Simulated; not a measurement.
Debugging a rigid scan of one bond length of CH6SSiTe, SMILES C[Te][SiH2]S (unnamed code through its Python package).

`run_scan.py`:
```python
"""Stretching a bond of CH6SSiTe, the rest held rigid."""

import warnings

import dft as az
import matplotlib.pyplot as plt
import numpy as np

BASIS = "def2-SVP"
FUNCTIONAL = "pbe"
KGRID = (2, 2, 2)

warnings.simplefilter("ignore", az.DeckWarning)

molecule = (
    az.Crystal.molecule()
    .atom("C", (-1.137, 1.0622, -0.6677))
    .atom("Te", (-1.5738, -0.9797, -0.3618))
    .atom("Si", (0.5403, -1.2288, 0.8636))
    .atom("S", (2.3014, -0.9565, -0.4688))
    .atom("H", (-0.3037, 1.2192, -1.3618))
    .atom("H", (-0.9873, 1.619, 0.2915))
    .atom("H", (-2.0439, 1.5767, -1.1532))
    .atom("H", (0.6725, -2.561, 1.4557))
    .atom("H", (0.6487, -0.2104, 1.9925))
    .atom("H", (1.966, 0.4081, -0.587))
)

symbols = [site.symbol for site in molecule.cartesian_sites]
start = np.array([site.position_ang for site in molecule.cartesian_sites])
axis = (start[6] - start[0]) / np.linalg.norm(start[6] - start[0])
moving = [6]
lengths, energies = [0.98, 1.06, 1.15, 1.27, 1.44, 1.73, 2.07, 2.53], []
for length in lengths:
    xyz = start.copy()
    xyz[moving] += (length - np.linalg.norm(start[6] - start[0])) * axis
    point = az.Crystal.molecule()
    for symbol, place in zip(symbols, xyz):
        point = point.atom(symbol, place.tolist())
    calc = (
        point.calculation()
        .basis(gaussian=BASIS)
        .functional(FUNCTIONAL)
        .kpoints(*KGRID)
    )
    report = calc.run(threads=1, pin="off").report
    energies.append(report["free_energy_ev"])
    print(f"r = {length:6.3f} A  E = {energies[-1]:.5f} eV  <S^2> = {abs(report['mean_field']['state']['spin_squared']):.3f}")

print("energy above the lowest point (eV):", [round(e - min(energies), 3) for e in energies])
plt.figure(figsize=(4.5, 3))
plt.plot(lengths, np.array(energies) - min(energies), "o-")
plt.xlabel("bond length (A)")
plt.ylabel("E - E(min) (eV)")
plt.tight_layout()
plt.savefig("scan.png", dpi=100)
```

```console
$ python run_scan.py
Traceback (most recent call last):
  File "run_scan.py", line 46, in <module>
    report = calc.run(threads=1, pin="off").report
             ~~~~~~~~^^^^^^^^^^^^^^^^^^^^^^
  ...
dft.RefusalError: invalid value for `basis.gaussian`: such a run doesn't read kpoints; remove what it names
$ echo $?
1
```
(Library frames cut from the traceback.)

Why does it end like this?

The fault: a molecule in a Gaussian basis takes no k-points. Mended:

```diff
--- before
+++ after
@@ -10,3 +10,2 @@
 FUNCTIONAL = "pbe"
-KGRID = (2, 2, 2)
 
@@ -43,3 +42,2 @@
         .functional(FUNCTIONAL)
-        .kpoints(*KGRID)
     )
```

The mended script runs so:

`python run_scan.py` gives:
```text
r =  0.980 A  E = -27124.16343 eV  <S^2> = 0.000
r =  1.060 A  E = -27124.46641 eV  <S^2> = 0.000
r =  1.150 A  E = -27124.48534 eV  <S^2> = 0.000
r =  1.270 A  E = -27124.20567 eV  <S^2> = 0.000
r =  1.440 A  E = -27123.53936 eV  <S^2> = 0.000
r =  1.730 A  E = -27122.27380 eV  <S^2> = 0.000
r =  2.070 A  E = -27121.01557 eV  <S^2> = 0.000
r =  2.530 A  E = -27119.83410 eV  <S^2> = 0.000
energy above the lowest point (eV): [0.322, 0.019, 0.0, 0.28, 0.946, 2.212, 3.47, 4.651]
```

Reading the output:
- Total energies depend on the basis set; only differences at equal settings carry meaning.
- The rest of the molecule is held rigid at a force-field or estimated start geometry, and the basis set is modest; single-reference methods fail as a bond breaks.
- def2 sets replace the cores of elements past krypton by effective core potentials.
- The orbitals are restricted, so S² is zero by construction.
- Toward dissociation an unrestricted state can lie under the restricted one, by tenths of an eV for polar bonds under a functional and by 1 to 2 eV or more for others.
- Finished in 22 s on 1 thread of AMD EPYC 7B13 (Zen 3) (shared host), peak memory 0.26 GiB.

(Lines on the test bed's own set-up are left out of the output.)
